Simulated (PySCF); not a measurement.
# At⁴⁷⁺, At⁴⁸⁺: ionisation energy in even-tempered 18s14p8d4f3g

Each state of astatine is computed at each level; their differences give the ionisation energy. How far do the methods differ?

The numbers are computed with PySCF 2.14.0 (unrestricted determinants in a Gaussian basis, no spin-orbit coupling in the energies), except any that are marked as measured or tabulated.

### Step 1. Starting point

```
Element                                   : astatine (Z = 85)
Basis                                     : an uncontracted even-tempered set (18 s from 5.9 bohr⁻², ratio 2.5; 14 p from 7.6 bohr⁻², ratio 2.5; 8 d from 7.6 bohr⁻², ratio 2.5; 4 f from 31 bohr⁻², ratio 2.7; 3 g from 47 bohr⁻², ratio 2.7)
Hamiltonian                               : the spin-free X2C one-electron Hamiltonian (Gaussian nucleus)
State 1                                   : At⁴⁷⁺: [Kr] 4d2, high-spin 3F determinant
State 2                                   : At⁴⁸⁺: [Kr] 4d1, 2D determinant
Methods                                   : UHF, LDA, PBE, PBE0, r2SCAN, MP2
Core shells frozen in the correlated runs : outer shells: [Ar] 3d10 (for At⁴⁷⁺)
```

The outer shells:

At47+ [Kr] 4d2
```
[Kr] core
4d [↑ ][↑ ][  ][  ][  ]
```

At48+ [Kr] 4d1
```
[Kr] core
4d [↑ ][  ][  ][  ][  ]
```

The runs were made by one driver on top of PySCF. The scripts below sum up each run's settings (the driver also hands on starting orbitals that pick excited configurations, and frozen orbitals as a list rather than a count), and the logs come from the driver's own runs. The driver starts from symmetry-adapted Hartree-Fock orbitals, holds the occupation by maximum overlap and uses a logarithmic radial grid for functionals, so a plain start would take other cycles.

The integrals over 155 functions and the set-up took 0.8 s of CPU time.

### Step 2. At⁴⁷⁺

**UHF**

File input.py:

```python
from pyscf import gto, scf, dft, mp, cc
mol = gto.M(atom="At 0 0 0", charge=47, spin=2, symmetry="D2h",
            basis=gto.etbs([(0, 18, 5.9, 2.5), (1, 14, 7.6, 2.5), (2, 8, 7.6, 2.5), (3, 4, 31, 2.7), (4, 3, 47, 2.7)]),
            nucmod="G")
mf = scf.UHF(mol).sfx2c1e()
mf.irrep_nelec = {'Ag': (7, 6), 'B1g': (2, 1), 'B2g': (1, 1), 'B3g': (1, 1), 'B1u': (3, 3), 'B2u': (3, 3), 'B3u': (3, 3)}
mf.kernel()
```

Log:

```text
damping factor = 0
level_shift factor = 0
DIIS = <class 'pyscf.scf.diis.CDIIS'>
diis_start_cycle = 1
diis_space = 10
diis_damp = 0
SCF conv_tol = 1e-09
SCF conv_tol_grad = None
number electrons alpha = 20  beta = 18
cycle= 1 E= -21333.644178436  delta_E= -0.00842  |g|= 0.0507  |ddm|= 0.0268
cycle= 2 E= -21333.6442547721  delta_E= -7.63e-05  |g|= 0.00536  |ddm|= 0.00251
cycle= 3 E= -21333.6442556414  delta_E= -8.69e-07  |g|= 0.000108  |ddm|= 0.000297
cycle= 4 E= -21333.6442556415  delta_E= -8e-11  |g|= 1.39e-05  |ddm|= 3.64e-06
converged SCF energy = -21333.6442556415  <S^2> = 2.0003902  2S+1 = 3.0002601
```

It used 10 s of CPU time after the integrals (shared host).

The occupied shells:

| shell | electrons | mean orbital energy (eV) | spread (eV) | rms radius (bohr) |
| --- | --- | --- | --- | --- |
| 1s α | 1 | -98628.7 | 0 | 0.0172 |
| 1s β | 1 | -98628.5 | 0 | 0.0172 |
| 2s α | 1 | -19972.0 | 0 | 0.0694 |
| 2s β | 1 | -19966.5 | 0 | 0.0694 |
| 2p α | 3 | -17426.9 | 0 | 0.0644 |
| 2p β | 3 | -17421.0 | 0 | 0.0644 |
| 3s α | 1 | -6648.6 | 0 | 0.175 |
| 3s β | 1 | -6646.1 | 0 | 0.175 |
| 3p α | 3 | -5907.5 | 0 | 0.177 |
| 3p β | 3 | -5904.5 | 0 | 0.177 |
| 3d α | 5 | -5159.6 | 7.615 | 0.162 |
| 3d β | 5 | -5153.7 | 2.252 | 0.162 |
| 4s α | 1 | -3060.9 | 0 | 0.354 |
| 4s β | 1 | -3046.6 | 0 | 0.354 |
| 4p α | 3 | -2777.9 | 0 | 0.370 |
| 4p β | 3 | -2761.1 | 0 | 0.370 |
| 4d α | 2 | -2490.4 | 0 | 0.368 |

⟨S²⟩ = 2.000, ⟨L²⟩ = 12.01.

Spin-orbit constants on these orbitals (cm⁻¹; bare nucleus, screened nucleus, mean field): 4d 145000, 128000, 125400. To first order in LS coupling the lowest level has J = 2 and lies 31.1 eV below the centre of the term.

Spin-orbit coupling is strong in this species (close to jj coupling), so the high-spin LS determinant is a model state, not a physical level.

**LDA**

input.py, as changed from the run before:

```diff
@@ -4,3 +4,3 @@
             nucmod="G")
-mf = scf.UHF(mol).sfx2c1e()
+mf = dft.UKS(mol, xc="LDA,VWN").sfx2c1e()
 mf.irrep_nelec = {'Ag': (7, 6), 'B1g': (2, 1), 'B2g': (1, 1), 'B3g': (1, 1), 'B1u': (3, 3), 'B2u': (3, 3), 'B3u': (3, 3)}
```

Log:

```text
damping factor = 0
level_shift factor = 0
DIIS = <class 'pyscf.scf.diis.CDIIS'>
diis_start_cycle = 1
diis_space = 10
diis_damp = 0
SCF conv_tol = 1e-09
SCF conv_tol_grad = None
number electrons alpha = 20  beta = 18
XC functionals = LDA,VWN
    P. A. M. Dirac.,  Math. Proc. Cambridge Philos. Soc. 26, 376 (1930)
    F. Bloch.,  Z. Phys. 57, 545 (1929)
    S. H. Vosko, L. Wilk, and M. Nusair.,  Can. J. Phys. 58, 1200 (1980)
cycle= 1 E= -21323.2361453533  delta_E= -0.0401  |g|= 0.103  |ddm|= 0.0588
cycle= 2 E= -21323.2361632376  delta_E= -1.79e-05  |g|= 0.0122  |ddm|= 0.00202
cycle= 3 E= -21323.2361638426  delta_E= -6.05e-07  |g|= 0.00098  |ddm|= 0.000445
cycle= 4 E= -21323.2361638482  delta_E= -5.54e-09  |g|= 1.7e-05  |ddm|= 5.27e-05
cycle= 5 E= -21323.2361638482  delta_E= 3.64e-12  |g|= 9.86e-08  |ddm|= 1.4e-06
converged SCF energy = -21323.2361638482  <S^2> = 2.0000183  2S+1 = 3.0000122
```

It used 0.74 s of CPU time after the integrals (shared host).

**PBE**

input.py, as changed from the run before:

```diff
@@ -4,3 +4,3 @@
             nucmod="G")
-mf = dft.UKS(mol, xc="LDA,VWN").sfx2c1e()
+mf = dft.UKS(mol, xc="PBE").sfx2c1e()
 mf.irrep_nelec = {'Ag': (7, 6), 'B1g': (2, 1), 'B2g': (1, 1), 'B3g': (1, 1), 'B1u': (3, 3), 'B2u': (3, 3), 'B3u': (3, 3)}
```

Log:

```text
damping factor = 0
level_shift factor = 0
DIIS = <class 'pyscf.scf.diis.CDIIS'>
diis_start_cycle = 1
diis_space = 10
diis_damp = 0
SCF conv_tol = 1e-09
SCF conv_tol_grad = None
number electrons alpha = 20  beta = 18
XC functionals = PBE
    J. P. Perdew, K. Burke, and M. Ernzerhof.,  Phys. Rev. Lett. 77, 3865 (1996)
    J. P. Perdew, K. Burke, and M. Ernzerhof.,  Phys. Rev. Lett. 78, 1396 (1997)
    J. P. Perdew, K. Burke, and M. Ernzerhof.,  Phys. Rev. Lett. 77, 3865 (1996)
    J. P. Perdew, K. Burke, and M. Ernzerhof.,  Phys. Rev. Lett. 78, 1396 (1997)
cycle= 1 E= -21337.4066994732  delta_E= -0.0316  |g|= 0.0279  |ddm|= 0.0395
cycle= 2 E= -21337.4067027044  delta_E= -3.23e-06  |g|= 0.00162  |ddm|= 0.00288
cycle= 3 E= -21337.4067027287  delta_E= -2.43e-08  |g|= 0.000318  |ddm|= 0.000197
cycle= 4 E= -21337.4067027293  delta_E= -6.04e-10  |g|= 4.28e-06  |ddm|= 1.7e-05
converged SCF energy = -21337.4067027293  <S^2> = 2.000041  2S+1 = 3.0000273
```

It used 0.94 s of CPU time after the integrals (shared host).

**PBE0**

input.py, as changed from the run before:

```diff
@@ -4,3 +4,3 @@
             nucmod="G")
-mf = dft.UKS(mol, xc="PBE").sfx2c1e()
+mf = dft.UKS(mol, xc="PBE0").sfx2c1e()
 mf.irrep_nelec = {'Ag': (7, 6), 'B1g': (2, 1), 'B2g': (1, 1), 'B3g': (1, 1), 'B1u': (3, 3), 'B2u': (3, 3), 'B3u': (3, 3)}
```

Log:

```text
damping factor = 0
level_shift factor = 0
DIIS = <class 'pyscf.scf.diis.CDIIS'>
diis_start_cycle = 1
diis_space = 10
diis_damp = 0
SCF conv_tol = 1e-09
SCF conv_tol_grad = None
number electrons alpha = 20  beta = 18
XC functionals = PBE0
    C. Adamo and V. Barone.,  J. Chem. Phys. 110, 6158 (1999)
    M. Ernzerhof and G. E. Scuseria.,  J. Chem. Phys. 110, 5029 (1999)
cycle= 1 E= -21337.0133749737  delta_E= -0.0188  |g|= 0.0248  |ddm|= 0.0311
cycle= 2 E= -21337.0133787389  delta_E= -3.77e-06  |g|= 0.00116  |ddm|= 0.00197
cycle= 3 E= -21337.0133787513  delta_E= -1.24e-08  |g|= 0.00021  |ddm|= 9.04e-05
cycle= 4 E= -21337.0133787515  delta_E= -2.62e-10  |g|= 6.57e-06  |ddm|= 1.07e-05
converged SCF energy = -21337.0133787515  <S^2> = 2.0000944  2S+1 = 3.0000629
```

It used 2.6 s of CPU time after the integrals (shared host).

**r2SCAN**

input.py, as changed from the run before:

```diff
@@ -4,3 +4,3 @@
             nucmod="G")
-mf = dft.UKS(mol, xc="PBE0").sfx2c1e()
+mf = dft.UKS(mol, xc="R2SCAN").sfx2c1e()
 mf.irrep_nelec = {'Ag': (7, 6), 'B1g': (2, 1), 'B2g': (1, 1), 'B3g': (1, 1), 'B1u': (3, 3), 'B2u': (3, 3), 'B3u': (3, 3)}
```

Log:

```text
damping factor = 0
level_shift factor = 0
DIIS = <class 'pyscf.scf.diis.CDIIS'>
diis_start_cycle = 1
diis_space = 10
diis_damp = 0
SCF conv_tol = 1e-09
SCF conv_tol_grad = None
number electrons alpha = 20  beta = 18
XC functionals = R2SCAN
    J. W. Furness, A. D. Kaplan, J. Ning, J. P. Perdew, and J. Sun.,  J. Phys. Chem. Lett. 11, 8208-8215 (2020)
    J. W. Furness, A. D. Kaplan, J. Ning, J. P. Perdew, and J. Sun.,  J. Phys. Chem. Lett. 11, 9248-9248 (2020)
    J. W. Furness, A. D. Kaplan, J. Ning, J. P. Perdew, and J. Sun.,  J. Phys. Chem. Lett. 11, 8208-8215 (2020)
    J. W. Furness, A. D. Kaplan, J. Ning, J. P. Perdew, and J. Sun.,  J. Phys. Chem. Lett. 11, 9248-9248 (2020)
cycle= 1 E= -21337.2122755937  delta_E= -0.017  |g|= 0.0365  |ddm|= 0.0543
cycle= 2 E= -21337.2122800623  delta_E= -4.47e-06  |g|= 0.00358  |ddm|= 0.000913
cycle= 3 E= -21337.2122801334  delta_E= -7.11e-08  |g|= 0.000517  |ddm|= 0.000181
cycle= 4 E= -21337.2122801347  delta_E= -1.34e-09  |g|= 4.66e-06  |ddm|= 2.13e-05
cycle= 5 E= -21337.2122801347  delta_E= 1.82e-11  |g|= 1.12e-07  |ddm|= 1.43e-07
converged SCF energy = -21337.2122801347  <S^2> = 2.0001077  2S+1 = 3.0000718
```

CPU time 2.2 s on a shared host, the integrals not counted.

**MP2 (outer shells)**

input.py, as changed from the run before:

```diff
@@ -4,4 +4,5 @@
             nucmod="G")
-mf = dft.UKS(mol, xc="R2SCAN").sfx2c1e()
+mf = scf.UHF(mol).sfx2c1e()
 mf.irrep_nelec = {'Ag': (7, 6), 'B1g': (2, 1), 'B2g': (1, 1), 'B3g': (1, 1), 'B1u': (3, 3), 'B2u': (3, 3), 'B3u': (3, 3)}
 mf.kernel()
+mp.UMP2(mf, frozen=14).kernel()
```

The driver printed no log here.

CPU time 1.7 s on a shared host, the integrals not counted.

With 10 electrons correlated, the MP2 correlation energy is -0.29506 hartree (-0.07814 same spin, -0.21691 opposite spin); the SCS form gives -0.28634. Largest pairs of shells: 4p-4p -0.1657, 4p-4d -0.0741, 4s-4p -0.0331, 4s-4d -0.0115, 4s-4s -0.0079.

Radial density 4πr²ρ of At⁴⁷⁺ at UHF, without picture-change correction:

| r (bohr) | density | spin density |
| --- | --- | --- |
| 0.000368 | 7.19 | 0.000 |
| 0.000619 | 13.9 | 0.000 |
| 0.00104 | 25.8 | 0.000 |
| 0.00175 | 45.8 | 0.000 |
| 0.00294 | 75.3 | -0.001 |
| 0.00495 | 108 | -0.001 |
| 0.00833 | 126 | 0.000 |
| 0.0140 | 114 | 0.005 |
| 0.0236 | 111 | 0.059 |
| 0.0396 | 157 | 0.486 |
| 0.0667 | 134 | 2.193 |
| 0.112 | 138 | 2.851 |
| 0.189 | 90.9 | 0.132 |
| 0.317 | 47.0 | 7.796 |
| 0.534 | 8.31 | 1.648 |
| 0.898 | 0.0254 | 0.008 |

### Step 3. At⁴⁸⁺

**UHF**

File input.py:

```python
from pyscf import gto, scf, dft, mp, cc
mol = gto.M(atom="At 0 0 0", charge=48, spin=1, symmetry="D2h",
            basis=gto.etbs([(0, 18, 5.9, 2.5), (1, 14, 7.6, 2.5), (2, 8, 7.6, 2.5), (3, 4, 31, 2.7), (4, 3, 47, 2.7)]),
            nucmod="G")
mf = scf.UHF(mol).sfx2c1e()
mf.irrep_nelec = {'Ag': (6, 6), 'B1g': (2, 1), 'B2g': (1, 1), 'B3g': (1, 1), 'B1u': (3, 3), 'B2u': (3, 3), 'B3u': (3, 3)}
mf.kernel()
```

Log:

```text
damping factor = 0
level_shift factor = 0
DIIS = <class 'pyscf.scf.diis.CDIIS'>
diis_start_cycle = 1
diis_space = 10
diis_damp = 0
SCF conv_tol = 1e-09
SCF conv_tol_grad = None
number electrons alpha = 19  beta = 18
cycle= 1 E= -21242.165137558  delta_E= -0.00649  |g|= 0.0458  |ddm|= 0.0317
cycle= 2 E= -21242.165198659  delta_E= -6.11e-05  |g|= 0.00513  |ddm|= 0.00325
cycle= 3 E= -21242.1651996006  delta_E= -9.42e-07  |g|= 0.000209  |ddm|= 0.000492
cycle= 4 E= -21242.1651996022  delta_E= -1.57e-09  |g|= 1.71e-05  |ddm|= 2.38e-05
cycle= 5 E= -21242.1651996022  delta_E= -1.82e-11  |g|= 1.72e-06  |ddm|= 1.61e-06
converged SCF energy = -21242.1651996022  <S^2> = 0.75027433  2S+1 = 2.0002743
```

CPU time 11 s on a shared host, the integrals not counted.

Orbital energies by shell (radii are means over both spins):

| shell | electrons | mean orbital energy (eV) | spread (eV) | rms radius (bohr) |
| --- | --- | --- | --- | --- |
| 1s α | 1 | -98723.8 | 0 | 0.0172 |
| 1s β | 1 | -98723.7 | 0 | 0.0172 |
| 2s α | 1 | -20064.2 | 0 | 0.0694 |
| 2s β | 1 | -20061.4 | 0 | 0.0694 |
| 2p α | 3 | -17519.1 | 0.667 | 0.0644 |
| 2p β | 3 | -17516.2 | 2.886 | 0.0644 |
| 3s α | 1 | -6731.9 | 0 | 0.175 |
| 3s β | 1 | -6730.7 | 0 | 0.175 |
| 3p α | 3 | -5990.5 | 2.893 | 0.177 |
| 3p β | 3 | -5989.0 | 4.534 | 0.177 |
| 3d α | 5 | -5242.9 | 7.676 | 0.161 |
| 3d β | 5 | -5240.0 | 5.295 | 0.161 |
| 4s α | 1 | -3124.3 | 0 | 0.352 |
| 4s β | 1 | -3117.2 | 0 | 0.352 |
| 4p α | 3 | -2838.7 | 4.211 | 0.369 |
| 4p β | 3 | -2830.2 | 6.277 | 0.369 |
| 4d α | 1 | -2553.8 | 0 | 0.366 |

⟨S²⟩ = 0.750, ⟨L²⟩ = 6.00.

Spin-orbit constants on these orbitals (cm⁻¹; bare nucleus, screened nucleus, mean field): 4d 147000, 129700, 127200. To first order in LS coupling the lowest level has J = 3/2 and lies 23.7 eV below the centre of the term.

Spin-orbit coupling, absent here, splits the open shell strongly.

**LDA**

input.py, as changed from the run before:

```diff
@@ -4,3 +4,3 @@
             nucmod="G")
-mf = scf.UHF(mol).sfx2c1e()
+mf = dft.UKS(mol, xc="LDA,VWN").sfx2c1e()
 mf.irrep_nelec = {'Ag': (6, 6), 'B1g': (2, 1), 'B2g': (1, 1), 'B3g': (1, 1), 'B1u': (3, 3), 'B2u': (3, 3), 'B3u': (3, 3)}
```

Log:

```text
damping factor = 0
level_shift factor = 0
DIIS = <class 'pyscf.scf.diis.CDIIS'>
diis_start_cycle = 1
diis_space = 10
diis_damp = 0
SCF conv_tol = 1e-09
SCF conv_tol_grad = None
number electrons alpha = 19  beta = 18
XC functionals = LDA,VWN
    P. A. M. Dirac.,  Math. Proc. Cambridge Philos. Soc. 26, 376 (1930)
    F. Bloch.,  Z. Phys. 57, 545 (1929)
    S. H. Vosko, L. Wilk, and M. Nusair.,  Can. J. Phys. 58, 1200 (1980)
cycle= 1 E= -21231.706840374  delta_E= -0.0423  |g|= 0.111  |ddm|= 0.0632
cycle= 2 E= -21231.7068788639  delta_E= -3.85e-05  |g|= 0.0129  |ddm|= 0.0033
cycle= 3 E= -21231.7068796499  delta_E= -7.86e-07  |g|= 0.000994  |ddm|= 0.000506
cycle= 4 E= -21231.7068796552  delta_E= -5.39e-09  |g|= 2.55e-05  |ddm|= 4.97e-05
cycle= 5 E= -21231.7068796552  delta_E= 1.09e-11  |g|= 4.3e-07  |ddm|= 1.43e-06
converged SCF energy = -21231.7068796552  <S^2> = 0.75003157  2S+1 = 2.0000316
```

CPU time 0.73 s on a shared host, the integrals not counted.

**PBE**

input.py, as changed from the run before:

```diff
@@ -4,3 +4,3 @@
             nucmod="G")
-mf = dft.UKS(mol, xc="LDA,VWN").sfx2c1e()
+mf = dft.UKS(mol, xc="PBE").sfx2c1e()
 mf.irrep_nelec = {'Ag': (6, 6), 'B1g': (2, 1), 'B2g': (1, 1), 'B3g': (1, 1), 'B1u': (3, 3), 'B2u': (3, 3), 'B3u': (3, 3)}
```

Log:

```text
damping factor = 0
level_shift factor = 0
DIIS = <class 'pyscf.scf.diis.CDIIS'>
diis_start_cycle = 1
diis_space = 10
diis_damp = 0
SCF conv_tol = 1e-09
SCF conv_tol_grad = None
number electrons alpha = 19  beta = 18
XC functionals = PBE
    J. P. Perdew, K. Burke, and M. Ernzerhof.,  Phys. Rev. Lett. 77, 3865 (1996)
    J. P. Perdew, K. Burke, and M. Ernzerhof.,  Phys. Rev. Lett. 78, 1396 (1997)
    J. P. Perdew, K. Burke, and M. Ernzerhof.,  Phys. Rev. Lett. 77, 3865 (1996)
    J. P. Perdew, K. Burke, and M. Ernzerhof.,  Phys. Rev. Lett. 78, 1396 (1997)
cycle= 1 E= -21245.86573268  delta_E= -0.034  |g|= 0.0479  |ddm|= 0.0497
cycle= 2 E= -21245.8657513016  delta_E= -1.86e-05  |g|= 0.00335  |ddm|= 0.00332
cycle= 3 E= -21245.8657514135  delta_E= -1.12e-07  |g|= 0.000147  |ddm|= 0.000207
cycle= 4 E= -21245.8657514136  delta_E= -1.35e-10  |g|= 1.79e-05  |ddm|= 6.29e-06
converged SCF energy = -21245.8657514136  <S^2> = 0.75005476  2S+1 = 2.0000548
```

It used 0.89 s of CPU time after the integrals (shared host).

**PBE0**

input.py, as changed from the run before:

```diff
@@ -4,3 +4,3 @@
             nucmod="G")
-mf = dft.UKS(mol, xc="PBE").sfx2c1e()
+mf = dft.UKS(mol, xc="PBE0").sfx2c1e()
 mf.irrep_nelec = {'Ag': (6, 6), 'B1g': (2, 1), 'B2g': (1, 1), 'B3g': (1, 1), 'B1u': (3, 3), 'B2u': (3, 3), 'B3u': (3, 3)}
```

Log:

```text
damping factor = 0
level_shift factor = 0
DIIS = <class 'pyscf.scf.diis.CDIIS'>
diis_start_cycle = 1
diis_space = 10
diis_damp = 0
SCF conv_tol = 1e-09
SCF conv_tol_grad = None
number electrons alpha = 19  beta = 18
XC functionals = PBE0
    C. Adamo and V. Barone.,  J. Chem. Phys. 110, 6158 (1999)
    M. Ernzerhof and G. E. Scuseria.,  J. Chem. Phys. 110, 5029 (1999)
cycle= 1 E= -21245.4715659093  delta_E= -0.0208  |g|= 0.0406  |ddm|= 0.0419
cycle= 2 E= -21245.4715770994  delta_E= -1.12e-05  |g|= 0.00206  |ddm|= 0.00211
cycle= 3 E= -21245.4715771364  delta_E= -3.69e-08  |g|= 0.000118  |ddm|= 0.000102
cycle= 4 E= -21245.4715771365  delta_E= -1.27e-10  |g|= 1.55e-05  |ddm|= 7.42e-06
converged SCF energy = -21245.4715771365  <S^2> = 0.75009174  2S+1 = 2.0000917
```

CPU time 2.5 s on a shared host, the integrals not counted.

**r2SCAN**

input.py, as changed from the run before:

```diff
@@ -4,3 +4,3 @@
             nucmod="G")
-mf = dft.UKS(mol, xc="PBE0").sfx2c1e()
+mf = dft.UKS(mol, xc="R2SCAN").sfx2c1e()
 mf.irrep_nelec = {'Ag': (6, 6), 'B1g': (2, 1), 'B2g': (1, 1), 'B3g': (1, 1), 'B1u': (3, 3), 'B2u': (3, 3), 'B3u': (3, 3)}
```

Log:

```text
damping factor = 0
level_shift factor = 0
DIIS = <class 'pyscf.scf.diis.CDIIS'>
diis_start_cycle = 1
diis_space = 10
diis_damp = 0
SCF conv_tol = 1e-09
SCF conv_tol_grad = None
number electrons alpha = 19  beta = 18
XC functionals = R2SCAN
    J. W. Furness, A. D. Kaplan, J. Ning, J. P. Perdew, and J. Sun.,  J. Phys. Chem. Lett. 11, 8208-8215 (2020)
    J. W. Furness, A. D. Kaplan, J. Ning, J. P. Perdew, and J. Sun.,  J. Phys. Chem. Lett. 11, 9248-9248 (2020)
    J. W. Furness, A. D. Kaplan, J. Ning, J. P. Perdew, and J. Sun.,  J. Phys. Chem. Lett. 11, 8208-8215 (2020)
    J. W. Furness, A. D. Kaplan, J. Ning, J. P. Perdew, and J. Sun.,  J. Phys. Chem. Lett. 11, 9248-9248 (2020)
cycle= 1 E= -21245.6743298907  delta_E= -0.0188  |g|= 0.0497  |ddm|= 0.0619
cycle= 2 E= -21245.6743449191  delta_E= -1.5e-05  |g|= 0.00436  |ddm|= 0.00199
cycle= 3 E= -21245.6743450449  delta_E= -1.26e-07  |g|= 0.000483  |ddm|= 0.000218
cycle= 4 E= -21245.6743450461  delta_E= -1.16e-09  |g|= 1.84e-05  |ddm|= 1.95e-05
cycle= 5 E= -21245.6743450461  delta_E= 1.09e-11  |g|= 4.79e-07  |ddm|= 8.9e-07
converged SCF energy = -21245.6743450461  <S^2> = 0.75010943  2S+1 = 2.0001094
```

CPU time 2.2 s on a shared host, the integrals not counted.

**MP2 (outer shells)**

input.py, as changed from the run before:

```diff
@@ -4,4 +4,5 @@
             nucmod="G")
-mf = dft.UKS(mol, xc="R2SCAN").sfx2c1e()
+mf = scf.UHF(mol).sfx2c1e()
 mf.irrep_nelec = {'Ag': (6, 6), 'B1g': (2, 1), 'B2g': (1, 1), 'B3g': (1, 1), 'B1u': (3, 3), 'B2u': (3, 3), 'B3u': (3, 3)}
 mf.kernel()
+mp.UMP2(mf, frozen=14).kernel()
```

This step left no log, only its results.

CPU time 1.5 s on a shared host, the integrals not counted.

With 9 electrons correlated, the MP2 correlation energy is -0.30514 hartree (-0.08058 same spin, -0.22456 opposite spin); the SCS form gives -0.29633. Largest pairs of shells: 4p-4p -0.2122, 4p-4d -0.0407, 4s-4p -0.0358, 4s-4s -0.0095, 4s-4d -0.0069.

Radial density 4πr²ρ of At⁴⁸⁺ at UHF, without picture-change correction:

| r (bohr) | density | spin density |
| --- | --- | --- |
| 0.000368 | 7.19 | 0.000 |
| 0.000619 | 13.9 | 0.000 |
| 0.00104 | 25.8 | 0.000 |
| 0.00175 | 45.9 | 0.000 |
| 0.00294 | 75.3 | 0.000 |
| 0.00495 | 108 | 0.000 |
| 0.00833 | 127 | 0.000 |
| 0.0140 | 114 | 0.002 |
| 0.0236 | 111 | 0.030 |
| 0.0396 | 157 | 0.247 |
| 0.0667 | 133 | 1.113 |
| 0.112 | 137 | 1.437 |
| 0.189 | 90.8 | 0.073 |
| 0.317 | 43.4 | 3.936 |
| 0.534 | 7.26 | 0.795 |
| 0.898 | 0.0205 | 0.004 |

### Step 4. Orbital energies side by side

Highest occupied Hartree-Fock shell of each state: At⁴⁷⁺ 4d α at -2490.4 eV; At⁴⁸⁺ 4d α at -2553.8 eV.

### Step 5. The energy differences

Ionisation energy: At⁴⁷⁺ [Kr] 4d2 (3F) → At⁴⁸⁺ [Kr] 4d1 (2D).

| method | value (eV) | less the reference (eV) | CPU time, both states (s) |
| --- | --- | --- | --- |
| UHF | 2489.3 | -20.7 | 21 |
| LDA | 2490.6 | -19.4 | 1.5 |
| PBE | 2491.0 | -19.0 | 1.8 |
| PBE0 | 2491.0 | -19.0 | 5.2 |
| r2SCAN | 2490.9 | -19.1 | 4.4 |
| MP2 (outer shells) | 2489.0 | -21.0 | 24 |
| SCS-MP2 (outer shells) | 2489.0 | -21.0 | 24 |

Reference: 2510 ± 4 eV (theoretical estimate listed by NIST; NIST Atomic Spectra Database, ionization energies). Spin-orbit coupling is strong in these open shells (close to jj coupling). The scalar numbers leave it out, so it can dominate the gap to the real levels. For this ion Breit and QED terms and the two-electron picture change, all absent here, are large against electron correlation.

Times are CPU seconds on a shared host without the integrals; correlated rows include their Hartree-Fock run, whose time holds the symmetry-adapted start and any spin-orbit constants, while functionals begin from orbitals already made.

### Step 6. What came out

| quantity | value |
| --- | --- |
| ionisation energy, At⁴⁷⁺ | UHF 2489.3, MP2 (outer shells) 2489.0 eV; reference 2510 ± 4 |

In words: The methods span 1.982 eV, from MP2 (outer shells) (2489.0) to PBE0 (2491.0). The reference is uncertain or not like for like (spin-orbit coupling or other relativistic terms), so no ranking of close methods is drawn. The basis is finite, and no extrapolation was made.
